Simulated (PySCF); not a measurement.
# C₃H₇Ga: NMR shifts at several levels of theory

How much do the NMR shifts of C₃H₇Ga (`C=C[CH2][GaH2]`) depend on the level of theory, and what does each level cost?

Computed with PySCF 2.14.0, with density-fitted response routines of our own, on a single molecule in the gas phase. Atoms count from 0, in the outputs and in this text.

## 1. Starting geometry

11 atoms, charge 0, multiplicity 1; geometry from: GFN2-xTB. The atoms were then displaced at random by about 0.01 Å, so the start is not that level's minimum.

Bonds of the start (Å): C0–C1 1.30, C1–C2 1.48, C2–Ga3 2.10, C0–H4 1.10, C0–H5 1.11, C1–H6 1.08, C2–H7 1.08, C2–H8 1.10, Ga3–H9 1.58, Ga3–H10 1.56.

## 2. Relaxing the molecule at PBE0-D3(BJ)/def2-SVP

The job: settings as JSON, then the geometry in Å.

```
{"job": {"xc": "PBE0", "basis": "def2-SVP", "d3": "d3bj", "grid": 1, "shake": 0.01, "kind": "geom"}, "charge": 0, "multiplicity": 1}
C     -1.369580     0.927060     0.203220
C     -0.903490    -0.152500     0.751920
C      0.034960    -1.055340     0.047030
Ga     1.813540     0.051370    -0.135660
H     -1.147640     1.205950    -0.833580
H     -2.089440     1.599120     0.709500
H     -1.146000    -0.401510     1.776510
H     -0.284790    -1.286440    -0.958020
H      0.202890    -1.989170     0.611280
H      1.715720     1.609610     0.093550
H      3.211950    -0.533980    -0.496480
```

Command:

```console
> OMP_NUM_THREADS=1 python probes_run.py task.json out
```

This one command runs all jobs of the session in turn.

The log of the run:

```text
step   0  E = -2042.59679212  max force = 0.051295
step   1  E = -2042.60428239  max force = 0.011054
step   2  E = -2042.60562304  max force = 0.007042
step   3  E = -2042.60565464  max force = 0.008134
step   4  E = -2042.60625690  max force = 0.003272
step   5  E = -2042.60646800  max force = 0.001018
step   6  E = -2042.60675546  max force = 0.002086
step   7  E = -2042.60709147  max force = 0.003915
step   8  E = -2042.60734108  max force = 0.004280
step   9  E = -2042.60752675  max force = 0.002257
step  10  E = -2042.60764628  max force = 0.000775
step  11  E = -2042.60766366  max force = 0.000753
step  12  E = -2042.60769193  max force = 0.000377
step  13  E = -2042.60771522  max force = 0.000397
step  14  E = -2042.60778793  max force = 0.001579
step  15  E = -2042.60787689  max force = 0.003327
step  16  E = -2042.60798482  max force = 0.002935
step  17  E = -2042.60819098  max force = 0.001623
step  18  E = -2042.60830357  max force = 0.001696
step  19  E = -2042.60851646  max force = 0.001574
step  20  E = -2042.60935456  max force = 0.004736
step  21  E = -2042.60807324  max force = 0.018331
step  22  E = -2042.60969509  max force = 0.010892
step  23  E = -2042.60928889  max force = 0.004652
step  24  E = -2042.61042959  max force = 0.003776
step  25  E = -2042.61130632  max force = 0.003492
step  26  E = -2042.61173203  max force = 0.005819
step  27  E = -2042.61161944  max force = 0.003205
step  28  E = -2042.61204872  max force = 0.001302
step  29  E = -2042.61216690  max force = 0.002933
step  30  E = -2042.61223392  max force = 0.000879
step  31  E = -2042.61227410  max force = 0.000597
step  32  E = -2042.61228791  max force = 0.000747
step  33  E = -2042.61229196  max force = 0.000240
optimisation converged
```

Wall time 95 s (1 thread of Intel Xeon 6975P-C, shared host); peak memory 0.47 GiB.

Step by step: (not every step is listed)

```
step  energy from step 0 (eV)  largest force component (eV/Å)
   0                   0.0000                          2.6377
   1                  -0.2038                          0.5684
   2                  -0.2403                          0.3621
   3                  -0.2412                          0.4183
   4                  -0.2575                          0.1683
   5                  -0.2633                          0.0523
   6                  -0.2711                          0.1073
   7                  -0.2803                          0.2013
   8                  -0.2871                          0.2201
  10                  -0.2954                          0.0399
  12                  -0.2966                          0.0194
  14                  -0.2992                          0.0812
  16                  -0.3046                          0.1509
  18                  -0.3132                          0.0872
  20                  -0.3418                          0.2435
  22                  -0.3511                          0.5601
  24                  -0.3711                          0.1942
  26                  -0.4065                          0.2992
  28                  -0.4152                          0.0670
  29                  -0.4184                          0.1508
  30                  -0.4202                          0.0452
  31                  -0.4213                          0.0307
  32                  -0.4217                          0.0384
  33                  -0.4218                          0.0123
```

Close pairs (by a distance rule), those that changed most:

```
  bond  before (Å)  after (Å)  change (Å)
C1–Ga3       2.866      2.320      -0.546
C2–Ga3       2.103      2.018      -0.085
 C0–C1       1.298      1.359      +0.062
 C2–H7       1.080      1.097      +0.017
 C1–H6       1.082      1.098      +0.016
 C0–H5       1.107      1.092      -0.015
Ga3–H9       1.578      1.564      -0.014
 C1–C2       1.481      1.471      -0.010
```

The next job starts from the end point, and lists it.

```
                         at the end point                value
  point group (found at 0.08 Å tolerance)                   C1
rotational constants (GHz, main isotopes)  8.861, 3.611, 2.933
                        dipole moment (D)                 0.98
```

## 3. Shielding tensors: PBE0/6-31G*

The job: settings as JSON, then the geometry in Å.

```
{"job": {"kind": "nmr", "xc": "PBE0", "basis": "6-31G*", "pop": true}, "charge": 0, "multiplicity": 1}
C     -1.118682     0.938532    -0.077362
C     -0.736143    -0.133202     0.666028
C      0.048730    -1.274897     0.172610
Ga     1.481378     0.140409     0.042786
H     -1.053310     0.930982    -1.170098
H     -1.583316     1.809337     0.389863
H     -0.855872    -0.054672     1.754659
H     -0.211448    -1.622034    -0.834974
H      0.167319    -2.096024     0.885634
H      2.180872     0.652651     1.344163
H      1.718635     0.683154    -1.404010
```

Method: GIAO PBE0/6-31G* NMR shielding, non-relativistic, gas phase.

The log of the run:

```text
coarse grid: 40264 points
cycle   1  E = -2042.6041832167  dE = -2.446e-01  |g| = 5.406e-01  |ddm| = 2.937e+00
cycle   2  E = -2042.5729855274  dE =  3.120e-02  |g| = 6.952e-01  |ddm| = 8.553e-01
cycle   3  E = -2042.6524680387  dE = -7.948e-02  |g| = 2.585e-02  |ddm| = 5.276e-01
cycle   4  E = -2042.6526605071  dE = -1.925e-04  |g| = 1.315e-02  |ddm| = 5.237e-02
cycle   5  E = -2042.6527087280  dE = -4.822e-05  |g| = 3.905e-03  |ddm| = 1.626e-02
cycle   6  E = -2042.6527126828  dE = -3.955e-06  |g| = 5.101e-04  |ddm| = 3.994e-03
final grid: 84520 points
cycle   7  E = -2042.6527329388  dE = -2.081e-09  |g| = 5.630e-04  |ddm| = 1.516e-03
cycle   8  E = -2042.6527328435  dE =  9.528e-08  |g| = 8.389e-04  |ddm| = 1.367e-03
cycle   9  E = -2042.6527330227  dE = -1.792e-07  |g| = 9.751e-05  |ddm| = 7.799e-04
cycle  10  E = -2042.6527330251  dE = -2.446e-09  |g| = 2.131e-05  |ddm| = 1.137e-04
cycle  11  E = -2042.6527330252  dE = -1.073e-10  |g| = 1.438e-06  |ddm| = 1.962e-05
converged SCF energy = -2042.6527330252

GIAO shielding tensors (ppm)
atom      isotropic    diamagn.    paramagn.     s11        s22        s33       span
  0 C       92.828     257.103    -164.275      2.823    104.767    170.895    168.072
  1 C       72.258     252.960    -180.703    -25.506     65.210    177.069    202.575
  2 C      169.982     248.756     -78.774    145.484    172.916    191.545     46.061
  3 Ga    1761.741    2643.818    -882.076   1601.807   1623.653   2059.764    457.956
  4 H       27.307      31.687      -4.379     22.692     25.362     33.868     11.175
  5 H       27.027      29.723      -2.696     23.611     25.806     31.664      8.053
  6 H       26.110      30.127      -4.017     22.954     26.052     29.324      6.370
  7 H       30.028      30.199      -0.170     25.933     26.283     37.869     11.936
  8 H       29.901      29.409       0.491     25.978     26.700     37.024     11.046
  9 H       27.768      28.880      -1.111     20.749     22.075     40.481     19.732
 10 H       27.597      29.384      -1.787     20.805     22.478     39.507     18.701
```

Run time: 5.2 s. Hardware: 1 thread of Intel Xeon 6975P-C, shared host; peak memory 0.49 GiB.

Shifts follow as δ = σ(reference) − σ, with reference shieldings (ppm) from runs at the same level and on the same kind of geometry: ¹H TMS 31.96, ¹³C TMS 194.1, ⁷¹Ga GaH4- 1880. The references are single molecules in the gas phase. Shifts against hydride references such as AlH4− lie on their own scale. Atoms listed in one row are averaged.

```
  atoms                                  environment  σ (ppm)  δ (ppm)
     C1                                    alkene CH     72.3    121.9
     C0                         terminal =CH2 carbon     92.8    101.3
     C2                 allylic sp3 CH2 bonded to Ga    170.0     24.2
     H6                     hydrogen on an alkene CH    26.11     5.85
     H5           hydrogen on a terminal =CH2 carbon    27.03     4.94
     H4           hydrogen on a terminal =CH2 carbon    27.31     4.66
H9, H10                 hydrogen on a Ga bonded to C    27.68     4.28
 H7, H8  hydrogen on an allylic sp3 CH2 bonded to Ga    29.96     2.00
    Ga3                          Ga bonded to C, 2 H     1762      118
```

The run also stored atomic charges by several schemes (e):

```
atoms  Mulliken    IAO  Hirshfeld  ESP fit
   C0     -0.39  -0.33      -0.09    -0.62
   C1     -0.13  -0.11      -0.02     0.17
   C2     -0.46  -0.52      -0.17    -0.46
  Ga3     -0.11   0.42       0.27     0.32
```

Mayer bond orders: C0–C1 1.66, C1–C2 1.01, C2–Ga3 0.86.

## 4. Shielding tensors: PBE0/def2-SVP

Settings changed since step 3:

```diff
@@ -1,2 +1,2 @@
-{"job": {"kind": "nmr", "xc": "PBE0", "basis": "6-31G*", "pop": true}, "charge": 0, "multiplicity": 1}
+{"job": {"kind": "nmr", "xc": "PBE0", "basis": "def2-SVP", "pop": true}, "charge": 0, "multiplicity": 1}
 C     -1.118682     0.938532    -0.077362
```

Method: GIAO PBE0/def2-SVP NMR shielding, non-relativistic, gas phase.

The log of the run:

```text
coarse grid: 40264 points
cycle   1  E = -2042.5611077999  dE = -2.837e-01  |g| = 5.089e-01  |ddm| = 3.272e+00
cycle   2  E = -2042.5351096963  dE =  2.600e-02  |g| = 6.405e-01  |ddm| = 8.324e-01
cycle   3  E = -2042.6051063710  dE = -7.000e-02  |g| = 2.593e-02  |ddm| = 5.084e-01
cycle   4  E = -2042.6053019787  dE = -1.956e-04  |g| = 1.341e-02  |ddm| = 5.568e-02
cycle   5  E = -2042.6053549332  dE = -5.295e-05  |g| = 3.763e-03  |ddm| = 1.863e-02
cycle   6  E = -2042.6053586250  dE = -3.692e-06  |g| = 7.502e-04  |ddm| = 4.314e-03
final grid: 84520 points
cycle   7  E = -2042.6053671415  dE =  1.817e-07  |g| = 1.120e-03  |ddm| = 2.014e-03
cycle   8  E = -2042.6053664828  dE =  6.587e-07  |g| = 1.897e-03  |ddm| = 2.998e-03
cycle   9  E = -2042.6053674866  dE = -1.004e-06  |g| = 1.000e-04  |ddm| = 1.926e-03
cycle  10  E = -2042.6053674894  dE = -2.776e-09  |g| = 1.877e-05  |ddm| = 1.414e-04
cycle  11  E = -2042.6053674895  dE = -7.094e-11  |g| = 1.310e-06  |ddm| = 1.657e-05
converged SCF energy = -2042.6053674895

GIAO shielding tensors (ppm)
atom      isotropic    diamagn.    paramagn.     s11        s22        s33       span
  0 C       89.759     253.881    -164.121     -3.447     99.519    173.206    176.653
  1 C       66.487     254.579    -188.092    -36.747     56.440    179.768    216.515
  2 C      170.788     248.348     -77.560    145.204    174.009    193.150     47.947
  3 Ga    1694.927    2639.782    -944.854   1516.382   1576.841   1991.559    475.178
  4 H       26.765      32.104      -5.340     22.085     24.877     33.331     11.245
  5 H       26.411      29.992      -3.581     23.137     25.251     30.846      7.709
  6 H       25.552      31.287      -5.734     22.463     25.823     28.371      5.909
  7 H       29.483      30.639      -1.156     25.176     25.869     37.403     12.227
  8 H       29.290      29.387      -0.097     25.551     25.988     36.330     10.780
  9 H       27.521      28.919      -1.398     20.742     21.948     39.872     19.130
 10 H       27.337      29.370      -2.033     20.740     22.375     38.894     18.155
```

Wall time 5.9 s (1 thread of Intel Xeon 6975P-C, shared host); peak memory 0.62 GiB.

Key values: δ C1 127.2, C0 104.0, C2 22.9, Ga3 125, H6 5.79, H5 4.93 ppm.

## 5. NMR shieldings: PBE0/def2-TZVP

Settings changed since step 4:

```diff
@@ -1,2 +1,2 @@
-{"job": {"kind": "nmr", "xc": "PBE0", "basis": "def2-SVP", "pop": true}, "charge": 0, "multiplicity": 1}
+{"job": {"kind": "nmr", "xc": "PBE0", "basis": "def2-TZVP", "pop": true}, "charge": 0, "multiplicity": 1}
 C     -1.118682     0.938532    -0.077362
```

Level: GIAO PBE0/def2-TZVP NMR shielding, non-relativistic, gas phase.

The log of the run:

```text
coarse grid: 40264 points
cycle   1  E = -2042.9109019381  dE = -2.401e-01  |g| = 7.677e-01  |ddm| = 2.439e+00
cycle   2  E = -2042.8553897133  dE =  5.551e-02  |g| = 1.030e+00  |ddm| = 9.342e-01
cycle   3  E = -2042.9784269213  dE = -1.230e-01  |g| = 3.277e-02  |ddm| = 5.875e-01
cycle   4  E = -2042.9786708223  dE = -2.439e-04  |g| = 2.149e-02  |ddm| = 6.404e-02
cycle   5  E = -2042.9788053755  dE = -1.346e-04  |g| = 5.032e-03  |ddm| = 2.202e-02
cycle   6  E = -2042.9788115758  dE = -6.200e-06  |g| = 9.803e-04  |ddm| = 4.485e-03
final grid: 84520 points
cycle   7  E = -2042.9787925251  dE =  1.617e-07  |g| = 1.311e-03  |ddm| = 2.843e-03
cycle   8  E = -2042.9787918055  dE =  7.197e-07  |g| = 2.113e-03  |ddm| = 2.497e-03
cycle   9  E = -2042.9787929672  dE = -1.162e-06  |g| = 1.887e-04  |ddm| = 1.516e-03
cycle  10  E = -2042.9787929767  dE = -9.451e-09  |g| = 3.893e-05  |ddm| = 1.800e-04
cycle  11  E = -2042.9787929769  dE = -2.260e-10  |g| = 2.829e-06  |ddm| = 2.273e-05
converged SCF energy = -2042.9787929769

GIAO shielding tensors (ppm)
atom      isotropic    diamagn.    paramagn.     s11        s22        s33       span
  0 C       78.496     254.585    -176.089    -20.547     92.533    163.503    184.049
  1 C       51.202     253.743    -202.541    -58.495     43.718    168.384    226.878
  2 C      161.802     246.643     -84.840    134.118    163.894    187.395     53.277
  3 Ga    1630.286    2642.499   -1012.213   1432.519   1492.903   1965.435    532.916
  4 H       26.832      31.649      -4.818     22.114     25.135     33.247     11.133
  5 H       26.364      30.221      -3.858     23.066     25.280     30.744      7.678
  6 H       25.388      30.730      -5.342     22.347     25.779     28.039      5.692
  7 H       29.584      30.405      -0.821     25.498     26.060     37.194     11.696
  8 H       29.294      29.494      -0.199     25.663     26.129     36.091     10.428
  9 H       27.573      28.405      -0.832     20.832     22.157     39.730     18.899
 10 H       27.382      28.703      -1.321     20.940     22.559     38.646     17.706
```

Wall time 13 s (1 thread of Intel Xeon 6975P-C, shared host); peak memory 0.87 GiB.

In short: δ C1 135.5, C0 108.2, C2 24.9, Ga3 116, H6 6.09, H5 5.12 ppm.

## 6. NMR shieldings: PBE0/cc-pVDZ

Settings changed since step 5:

```diff
@@ -1,2 +1,2 @@
-{"job": {"kind": "nmr", "xc": "PBE0", "basis": "def2-TZVP", "pop": true}, "charge": 0, "multiplicity": 1}
+{"job": {"kind": "nmr", "xc": "PBE0", "basis": "cc-pVDZ", "pop": true}, "charge": 0, "multiplicity": 1}
 C     -1.118682     0.938532    -0.077362
```

Level: GIAO PBE0/cc-pVDZ NMR shielding, non-relativistic, gas phase.

The log of the run:

```text
coarse grid: 40264 points
cycle   1  E = -2042.8742648710  dE = -2.210e-01  |g| = 3.455e-01  |ddm| = 6.016e+00
cycle   2  E = -2042.8614753676  dE =  1.279e-02  |g| = 3.964e-01  |ddm| = 1.510e+00
cycle   3  E = -2042.9071260214  dE = -4.565e-02  |g| = 3.690e-02  |ddm| = 8.401e-01
cycle   4  E = -2042.9075781659  dE = -4.521e-04  |g| = 1.172e-02  |ddm| = 9.644e-02
cycle   5  E = -2042.9076080114  dE = -2.985e-05  |g| = 5.065e-03  |ddm| = 2.856e-02
cycle   6  E = -2042.9076144648  dE = -6.453e-06  |g| = 1.115e-03  |ddm| = 8.663e-03
final grid: 84520 points
cycle   7  E = -2042.9076282929  dE =  5.080e-07  |g| = 1.781e-03  |ddm| = 5.160e-03
cycle   8  E = -2042.9076265481  dE =  1.745e-06  |g| = 3.077e-03  |ddm| = 7.212e-03
cycle   9  E = -2042.9076291625  dE = -2.614e-06  |g| = 1.197e-04  |ddm| = 4.550e-03
cycle  10  E = -2042.9076291667  dE = -4.140e-09  |g| = 9.740e-06  |ddm| = 3.946e-04
cycle  11  E = -2042.9076291667  dE = -3.365e-11  |g| = 3.345e-06  |ddm| = 2.264e-05
converged SCF energy = -2042.9076291667

GIAO shielding tensors (ppm)
atom      isotropic    diamagn.    paramagn.     s11        s22        s33       span
  0 C       91.967     254.726    -162.759     -1.511    103.294    174.119    175.630
  1 C       68.476     252.520    -184.044    -34.013     60.339    179.102    213.115
  2 C      171.733     247.298     -75.565    145.275    174.350    195.573     50.298
  3 Ga    1779.394    2640.602    -861.208   1597.700   1673.325   2067.158    469.458
  4 H       26.579      32.200      -5.622     21.778     24.781     33.177     11.399
  5 H       26.235      29.764      -3.529     22.801     25.182     30.722      7.920
  6 H       25.393      31.031      -5.639     22.300     25.615     28.263      5.963
  7 H       29.348      30.533      -1.184     25.169     25.711     37.165     11.996
  8 H       29.174      29.286      -0.111     25.483     25.988     36.051     10.568
  9 H       27.466      28.917      -1.451     20.589     21.878     39.930     19.341
 10 H       27.293      29.439      -2.146     20.661     22.291     38.928     18.268
```

Run time: 6.8 s. Hardware: 1 thread of Intel Xeon 6975P-C, shared host; peak memory 0.59 GiB.

This run: δ C1 128.3, C0 104.8, C2 25.0, Ga3 113, H6 5.90, H5 5.05 ppm.

## 7. Nuclear shieldings: PBE0/cc-pVTZ

Settings changed since step 6:

```diff
@@ -1,2 +1,2 @@
-{"job": {"kind": "nmr", "xc": "PBE0", "basis": "cc-pVDZ", "pop": true}, "charge": 0, "multiplicity": 1}
+{"job": {"kind": "nmr", "xc": "PBE0", "basis": "cc-pVTZ", "pop": true}, "charge": 0, "multiplicity": 1}
 C     -1.118682     0.938532    -0.077362
```

Level: GIAO PBE0/cc-pVTZ NMR shielding, non-relativistic, gas phase.

The log of the run:

```text
coarse grid: 40264 points
cycle   1  E = -2042.9624457781  dE = -2.428e-01  |g| = 5.275e-01  |ddm| = 8.318e+00
cycle   2  E = -2042.9344821366  dE =  2.796e-02  |g| = 6.249e-01  |ddm| = 5.203e+00
cycle   3  E = -2043.0125243489  dE = -7.804e-02  |g| = 4.732e-02  |ddm| = 3.390e+00
cycle   4  E = -2043.0131879491  dE = -6.636e-04  |g| = 2.185e-02  |ddm| = 2.022e-01
cycle   5  E = -2043.0132987088  dE = -1.108e-04  |g| = 4.531e-03  |ddm| = 7.564e-02
cycle   6  E = -2043.0133038833  dE = -5.175e-06  |g| = 1.372e-03  |ddm| = 1.651e-02
final grid: 84520 points
cycle   7  E = -2043.0132810998  dE =  5.307e-07  |g| = 2.033e-03  |ddm| = 8.038e-03
cycle   8  E = -2043.0132793056  dE =  1.794e-06  |g| = 3.329e-03  |ddm| = 8.318e-03
cycle   9  E = -2043.0132821143  dE = -2.809e-06  |g| = 2.618e-04  |ddm| = 5.240e-03
cycle  10  E = -2043.0132821309  dE = -1.650e-08  |g| = 2.792e-05  |ddm| = 6.368e-04
cycle  11  E = -2043.0132821311  dE = -2.060e-10  |g| = 3.399e-06  |ddm| = 7.907e-05
converged SCF energy = -2043.0132821311

GIAO shielding tensors (ppm)
atom      isotropic    diamagn.    paramagn.     s11        s22        s33       span
  0 C       79.519     252.958    -173.440    -19.135     93.671    164.020    183.155
  1 C       53.090     250.682    -197.592    -55.639     45.784    169.123    224.762
  2 C      162.781     241.266     -78.484    135.507    164.565    188.272     52.765
  3 Ga    1685.696    2639.059    -953.364   1503.486   1554.200   1999.402    495.916
  4 H       26.611      31.345      -4.733     21.888     24.878     33.068     11.179
  5 H       26.162      30.233      -4.072     22.841     25.033     30.611      7.771
  6 H       25.192      30.074      -4.883     22.104     25.609     27.863      5.759
  7 H       29.347      29.512      -0.165     25.164     25.785     37.093     11.929
  8 H       29.080      29.051       0.029     25.410     25.827     36.003     10.593
  9 H       27.544      28.539      -0.995     20.796     22.086     39.750     18.955
 10 H       27.360      28.928      -1.568     20.895     22.515     38.671     17.776
```

Run time: 18 s. Hardware: 1 thread of Intel Xeon 6975P-C, shared host; peak memory 1 GiB.

Key values: δ C1 134.2, C0 107.8, C2 24.5, Ga3 116, H6 6.10, H5 5.13 ppm.

(Continued in part 2 of 2.)
